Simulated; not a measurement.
# SrFe3: one candidate structure, part 2 of 4

Where does SrFe3 go from the start given, Cu3Au (L1_2) type (Pm-3m, No. 221)?

DFT PBE, scalar-relativistic, plane waves, PAW. The steps go on from the part before.

**3. A loose first relaxation**

The input, input.yaml:

```yaml
crystal:
  lattice:
    - [3.9951063807, 0.0, 0.0]
    - [0.0, 3.9951063807, 0.0]
    - [0.0, 0.0, 3.9951063807]
  atoms:
    - { symbol: Sr, position: [0.0, 0.0, 0.0] }
    - { symbol: Fe, position: [0.0, 0.5, 0.5], spin: 2.83 }
    - { symbol: Fe, position: [0.5, 0.0, 0.5], spin: 2.83 }
    - { symbol: Fe, position: [0.5, 0.5, 0.0], spin: 2.83 }
basis:
  ecutwfc: 420
kpoints:
  mp_grid: { grid: [4, 4, 4] }
hamiltonian:
  xc: pbe
scf:
  occupations: { method: gaussian, width: 0.1 }
  lower_state_search: "off"
output:
  forces: true
  stress: true
  eigenvalues: true
  populations: true
magnetization:
  spin_polarized: true
relax:
  adjacent_minimum: "off"
  f_tol: 0.04
  max_steps: 70
  cell: { stress_tol: 0.4 }
```

Launch:

```sh
dft run input.yaml --threads 1 --pin off --max-ram 2560MiB --backend cpu --events-out ev --progress --plain --runs-dir out
```

The program printed:

```text
Warning: RAYON_NUM_THREADS=1 ignored (pool sized by the plan → 1); use --threads N
Engine: dft, aarch64-unknown-linux-gnu
Pseudopotentials: kind: paw
Pseudopotential: Sr, paw, valence charge 10, recommended cutoff 420 eV (normal), Sr.paw
Pseudopotential: Fe, paw, valence charge 16, recommended cutoff 420 eV (normal), Fe.paw
Functional definition: PBE
  parameter kappa = 0.804
  parameter beta = 0.06672455060314922
  exchange = pbe_x(kappa = kappa, mu = beta*pi^2/3)
  correlation = pbe_c(beta = beta)
Crystal: 4 atoms, lattice volume = 63.765 Å³
Basis set: ecut = 420 eV, 1237 PW (Γ), exchange–correlation on 54×54×54 points (8 copies of the dense FFT grid, shifted against one another)
Bands: 40, of which v1, the nominal top of the filled ones, is band 29 counted from 1 (28 counted from 0)
Symmetry: 48 space group operations
Space group: Pm-3m (ITA 221), of the structure as read, at distance tolerance 4.0e-5 Å
Magnetic group: BNS 221.92 (UNI 1594), of the structure as read, at distance tolerance 4.0e-5 Å
k-points: 10 of 64
Non-local potential: Sr, projectors of the file, l = 0: 3, l = 1: 2, l = 2: 2
Non-local potential: Fe, projectors of the file, l = 0: 3, l = 1: 2, l = 2: 3, l = 3: 1
PAW form: soft (Blöchl's): semilocal exchange-correlation on the pseudo side does not see the compensation charge
PAW one-centre angular grid: Sr, 110 points (default); XC on 64 Gauss nodes
PAW one-centre angular grid: Fe, 590 points (default); XC on 64 Gauss nodes
Initial density: superposition of atomic densities (chi_scale 0.1, normalization cell, long waves kept (reshape's long-wave potential 0.00 eV rms))
Starting moments: Σ|m| = 8.49 μB on 3 of 4 sites
Initial wavefunctions: pseudopotential atomic-orbital guess
Functional: x = pbe(κ = 0.804, μ = 0.2195149727645171), c = pbe(β = 0.06672455060314922)
SCF iter   1: F=—  HF=-16982.095673 eV  |F-HF|=—  |Δ(HF+E_count)|=         —  Δρ=5.72e-2 (↑5.72e-2 ↓5.29e-2)  dr2=6.08e0  dr2_m=1.71e-1  M=7.937 μB ∫|m|=8.127 μB  β_m=1.00  ethr=3.10e-3  ⟨swp⟩=7.3  Hψ=3614  notcnv=0
preconditioner: auto → Kerker (q_TF=auto, 2.686 Å⁻¹)  [metal: Δε(μ)=0.078 eV  Ē_g=8.066 eV  σ=0.100 eV  W_gap=0.41  n_scr=18 (ndim 8)  ℏωp=26.3 eV  f_vac=0.000  D(μ)=5.67/eV (n_scr^D=80)]
spin=Collinear: Kerker preconditioning applied to the charge; magnetization (m = ρ↑ − ρ↓) channel mixes plain (no charge-response kernel on spin).
SCF iter   2: F=—  HF=-16981.774980 eV  |F-HF|=—  |Δ(HF+E_count)|=   3.21e-1  Δρ=1.10e-2 (↑9.89e-3 ↓1.10e-2)  dr2=1.98e-1  dr2_m=1.40e-2  M=7.454 μB ∫|m|=8.016 μB  β_m=0.30  ethr=3.10e-3  ⟨swp⟩=3.0  Hψ=1584  notcnv=0  defer=52
SCF iter   3: F=—  HF=-16981.771016 eV  |F-HF|=—  |Δ(HF+E_count)|=   3.96e-3  Δρ=1.03e-2 (↑6.95e-3 ↓1.03e-2)  dr2=1.75e-1  dr2_m=9.44e-3  M=7.471 μB ∫|m|=8.052 μB  β_m=1.00  ethr=3.42e-4  ⟨swp⟩=2.0  Hψ=1199  notcnv=0  defer=52
SCF iter   4: F=—  HF=-16981.791585 eV  |F-HF|=—  |Δ(HF+E_count)|=   2.06e-2  Δρ=6.40e-3 (↑4.80e-3 ↓6.40e-3)  dr2=4.13e-2  dr2_m=3.18e-3  M=7.398 μB ∫|m|=8.041 μB  β_m=0.30  ethr=3.02e-4  ⟨swp⟩=2.6  Hψ=1257  notcnv=0  defer=52
SCF iter   5: F=—  HF=-16981.812795 eV  |F-HF|=—  |Δ(HF+E_count)|=   2.12e-2  Δρ=4.79e-3 (↑3.84e-3 ↓4.79e-3)  dr2=2.66e-2  dr2_m=2.32e-3  M=7.402 μB ∫|m|=8.044 μB  β_m=0.30  ethr=7.13e-5  ⟨swp⟩=1.0  Hψ=877  notcnv=0  defer=52
Mixer restart at iter 5: flushing history
spin-set hold released at iteration 5 (site moments contracting): the magnetisation degrees of freedom join the quasi-Newton model from the next iteration; the mixer history was flushed
SCF iter   6: F=—  HF=-16981.822317 eV  |F-HF|=—  |Δ(HF+E_count)|=   9.52e-3  Δρ=3.15e-3 (↑2.16e-3 ↓3.15e-3)  dr2=7.25e-3  dr2_m=1.68e-3  M=7.415 μB ∫|m|=8.057 μB  β_m=0.61  ethr=4.59e-5  ⟨swp⟩=1.2  Hψ=752  notcnv=0  defer=52
SCF iter   7: F=—  HF=-16981.837873 eV  |F-HF|=—  |Δ(HF+E_count)|=   1.56e-2  Δρ=2.70e-3 (↑2.03e-3 ↓2.70e-3)  dr2=8.91e-3  dr2_m=3.91e-4  M=7.419 μB ∫|m|=8.061 μB  β_m=0.53  ethr=1.25e-5  ⟨swp⟩=2.0  Hψ=1369  notcnv=0  defer=52
SCF iter   8: F=—  HF=-16981.837380 eV  |F-HF|=—  |Δ(HF+E_count)|=   4.93e-4  Δρ=1.53e-3 (↑7.66e-4 ↓1.53e-3)  dr2=1.51e-3  dr2_m=2.39e-4  M=7.441 μB ∫|m|=8.079 μB  β_m=0.77  ethr=1.25e-5  ⟨swp⟩=2.0  Hψ=1080  notcnv=0  defer=52
SCF iter   9: F=—  HF=-16981.838077 eV  |F-HF|=—  |Δ(HF+E_count)|=   6.97e-4  Δρ=4.75e-4 (↑1.07e-4 ↓4.75e-4)  dr2=7.54e-5  dr2_m=2.86e-5  M=7.442 μB ∫|m|=8.074 μB  β_m=0.88  ethr=2.61e-6  ⟨swp⟩=2.1  Hψ=1001  notcnv=0  defer=52
SCF iter  10: F=—  HF=-16981.838181 eV  |F-HF|=—  |Δ(HF+E_count)|=   1.04e-4  Δρ=3.57e-4 (↑1.94e-4 ↓3.57e-4)  dr2=1.45e-4  dr2_m=6.44e-6  M=7.443 μB ∫|m|=8.071 μB  β_m=0.88  ethr=1.30e-7  ⟨swp⟩=2.4  Hψ=1299  notcnv=0  defer=52
SCF iter  11: F=—  HF=-16981.838176 eV  |F-HF|=—  |Δ(HF+E_count)|=   5.19e-6  Δρ=7.03e-5 (↑2.21e-5 ↓7.03e-5)  dr2=4.98e-6  dr2_m=4.59e-7  M=7.445 μB ∫|m|=8.071 μB  β_m=0.91  ethr=1.30e-7  ⟨swp⟩=2.1  Hψ=990  notcnv=0  defer=52
SCF iter  12: F=—  HF=-16981.838176 eV  |F-HF|=—  |Δ(HF+E_count)|=   2.42e-7  Δρ=1.17e-5 (↑1.17e-5 ↓1.07e-5)  dr2=2.46e-7  dr2_m=2.22e-8  M=7.446 μB ∫|m|=8.071 μB  β_m=0.96  ethr=8.59e-9  ⟨swp⟩=2.0  Hψ=988  notcnv=0  defer=52
SCF iter  13: F=-16981.838176 eV  HF=-16981.838176 eV  |F-HF|=5.04e-8  |Δ(HF+E_count)|=   2.60e-8  Δρ=6.25e-6 (↑4.21e-6 ↓6.25e-6)  dr2=6.61e-8  dr2_m=1.42e-9  M=7.446 μB ∫|m|=8.071 μB  ethr=1.72e-10  ⟨swp⟩=10.4  Hψ=3310  notcnv=0
SCF 1 converged in 13 iterations: F = -16981.838176 eV  dr2 = 6.61e-8
relax step   1: F+E_penalty+E_count = -16981.83817575 eV  Δ(F+E_penalty+E_count) = +0.000e0 eV  max|allowed force component| = 6.285e-29 eV/Å  Δτ_max = 0.0000 Å  P = +6.140 GPa  Ω = 63.765 Å³  (13 SCF iters, dr2 threshold 1.00e-7 eV, accepted)
[... 21 lines left out ...]
relax step   2: F+E_penalty+E_count = -16981.92288887 eV  Δ(F+E_penalty+E_count) = -8.471e-2 eV  max|allowed force component| = 1.957e-29 eV/Å  Δτ_max = 0.0000 Å  P = -0.803 GPa  Ω = 69.340 Å³  energy of the carried Pulay correction = -1.487e-3 eV  (10 SCF iters, dr2 threshold 4.00e-7 eV, accepted)
[... 10 lines left out ...]
relax step   3: F+E_penalty+E_count = -16981.92496538 eV  Δ(F+E_penalty+E_count) = -2.077e-3 eV  max|allowed force component| = 8.704e-29 eV/Å  Δτ_max = 0.0000 Å  P = -0.068 GPa  Ω = 68.646 Å³  energy of the carried Pulay correction = -1.309e-3 eV  (5 SCF iters, dr2 threshold 4.00e-7 eV, accepted)
[... 14 lines left out ...]
relax step   4: F+E_penalty+E_count = -16981.92651902 eV  Δ(F+E_penalty+E_count) = -1.554e-3 eV  max|allowed force component| = 1.052e-28 eV/Å  Δτ_max = 0.0000 Å  P = -0.036 GPa  Ω = 68.646 Å³  stress off target by 3.55e-2 GPa  SCF on the basis re-selected at this cell (its energy is not comparable with the rows above)  (8 SCF iters)
basis re-selected at this cell: Δ(F+E_penalty+E_count) = -1.554e-3 eV, ΔP = +0.032 GPa vs the last step (what re-selecting the basis moved, of the pressure what is left beyond the Pulay correction that the steps carried, after the strain that the cell walked since its last selection, with what the two solves' SCF thresholds leave and, on support functions, any second-order correction that the steps lacked; it is no measure of the basis error at this ecutwfc). The dense FFT grid was sized anew with the basis: this SCF ran on 30×30×30 points, the steps before it on 27×27×27, so part of this shift can come from that change (see relax.cell in the input reference). This SCF's stress stands 3.55e-2 GPa from its target on what of the cell is left free (relax.cell.stress_tol is 4.00e-1 GPa) and its largest allowed force component is 1.05e-28 eV/Å (relax.f_tol is 4.00e-2 eV/Å): within both
SCF converged after 8 iterations
Magnetization: 7.5010 μB (32.7505 up, 25.2495 down)
Absolute magnetization: 8.2951 μB (∫|ρ↑−ρ↓|, with the PAW one-centre terms)
Spin contamination: 0.2885 ħ² per cell (⟨S²⟩ above its minimum at these occupations)
Per-site moments (μB) at R_I (Å): [(-0.09113988622434735, 1.1943034523926135), (2.622214123633606, 1.1943034523926135), (2.6222141236336025, 1.1943034523926135), (2.6222141236336047, 1.1943034523926135)]
Free energy (F): -16981.926519 eV
Harris-Foulkes:  -16981.926519 eV  (|F-HF|=2.18e-11)
Internal energy: -16981.905312 eV  (E = F + TS)
E sigma→0 (E₀):  -16981.915915 eV
Entropy (-TS):   -0.021207 eV (-5.302 meV/atom)
Fermi energy:    13.351623 eV
--- Per-component energies (eV) ---
  E_band       = -923.780709
  E_kinetic    = 1291.717258
  E_local      = -8347.070598  (includes V_loc(G=0)·N_el)
  E_nonlocal   = 876.261789
  E_hartree    = 3410.796530
  E_xc         = -521.675881
  E_vxc        = -610.230098  (∫ρ·V_xc dr)
  E_paw        = -6804.752373  (= ΣΔE_a)
  E_vpaw       = -956.054287  (= ΣTr[D̂ρ^β])
  E_aug_tail   = 0.002138  (compensation charges beyond the density's cutoff)
  E_ewald      = -6887.184174
  E_smearing   = -0.021207  (= −TS)
  E_closure    = -0.000000  (closes the sum)
  Σ components = -16981.926519   (vs F -16981.926519, Δ=0.00e0)
--- Forces (eV/Å), atoms counted from 1 ---
  atom   1  Sr    -0.00000000    -0.00000000     0.00000000
  atom   2  Fe     0.00000000    -0.00000000     0.00000000
  atom   3  Fe     0.00000000    -0.00000000     0.00000000
  atom   4  Fe     0.00000000    -0.00000000     0.00000000
  max |Σ_I F_I| component: 1.85e-28 eV/Å
--- Stress (GPa, compression-positive) ---
       -0.035517       0.000000      -0.000000
        0.000000      -0.035517      -0.000000
       -0.000000      -0.000000      -0.035517
  P = ⅓ Tr σ = -0.0355 GPa (-0.355 kbar)
--- Band table (eV; the first three rows and the last of 20) ---
  k-point 0 ↑: bands = ["-75.0635", "-75.0523", "-75.0523", "-41.1520", "-41.1520", "-41.1520", "-41.1006", "-41.1006", "-41.1006", "-41.0875", "-41.0875", "-41.0875", "-20.6857", "-2.8817", "-2.8817", "-2.8817", "6.8964", "9.3994", "9.3994", "9.4998", "9.9123", "9.9123", "9.9123", "11.0657", "11.0657", "11.0657", "11.4395", "11.4395", "11.9929", "12.3319", "12.3319", "12.3319", "15.9852", "15.9852", "15.9852", "15.9913", "15.9913", "20.0231", "20.0231", "20.0231"]
[... 3 lines left out ...]
--- Relaxed structure (3 steps of the walk, 3 accepted, 1 SCFs on fresh bases) ---
  F+E_penalty+E_count = -16981.92651902 eV   max|allowed force component| = 1.052e-28 eV/Å   (the final SCF, on the basis selected at the relaxed cell)
  cell:  # Å, volume = 68.6463 Å³
    - [4.094545793848835, -4.49383653690355e-34, -5.777789833161707e-34]
    - [-8.345696425678021e-34, 4.094545793848835, 1.2839532962581572e-34]
    - [-6.419766481290786e-34, 1.2839532962581572e-34, 4.094545793848835]
  atoms:
    - { symbol: Sr, position: [4.017268796825123e-36, -5.7552083251622255e-36, -2.510792998013436e-37] }
    - { symbol: Fe, position: [-1.0545330591702134e-35, 0.5000000000000001, 0.5000000000000001] }
    - { symbol: Fe, position: [0.5000000000000001, 4.209501385767928e-36, 0.5000000000000001] }
    - { symbol: Fe, position: [0.5000000000000001, 0.5000000000000001, -2.5107929980500143e-37] }
--- Löwdin populations: 4 sites ---
  site symbol       q [e]    m [muB]
     0     Sr      8.8545    -0.0216
     1     Fe     15.9680     2.6470
     2     Fe     15.9680     2.6470
     3     Fe     15.9680     2.6470
  spilling = 0.021406 (of n_electrons = 58.000000)
```

Wall time 18 s (1 thread of Arm Neoverse V1, shared host); peak memory 0.35 GiB.

The steps of the relaxation:

| step | energy from step 1 (eV/cell) | largest force component (eV/Å) | pressure (GPa) | volume (Å³) |
| --- | --- | --- | --- | --- |
| 1 | 0.0000 | 0.0000 | 6.14 | 63.77 |
| 2 | -0.0847 | 0.0000 | -0.80 | 69.34 |
| 3 | -0.0868 | 0.0000 | -0.07 | 68.65 |
| 4 | -0.0883 | 0.0000 | -0.04 | 68.65 |

Step 1 is the start. Step 4 repeats the geometry before it on a plane-wave basis chosen anew for that cell, so its energy need not be comparable with the rows above.

|  | before | after | change |
| --- | --- | --- | --- |
| a (Å) | 3.995 | 4.095 | +2.5 % |
| b (Å) | 3.995 | 4.095 | +2.5 % |
| c (Å) | 3.995 | 4.095 | +2.5 % |
| volume (Å³/atom) | 15.94 | 17.16 | +7.7 % |
| shortest distance (Å) | 2.825 | 2.895 | +2.5 % |
| space group (0.01 Å) | Pm-3m | Pm-3m | same |

Forces and stress were held to the start's 48 operations: a distortion of lower symmetry was not tested.

Site by site:

| atom | moment in the atom's sphere (μB) | Löwdin electrons |
| --- | --- | --- |
| Sr1 | -0.09 | 8.85 |
| Fe2 | 2.62 | 15.97 |
| Fe3 | 2.62 | 15.97 |
| Fe4 | 2.62 | 15.97 |

The Löwdin counts miss 1.24 of the 58 electrons, which the atomic orbitals do not span, so they are no charges.

(Part 2 of 4 ends here.)
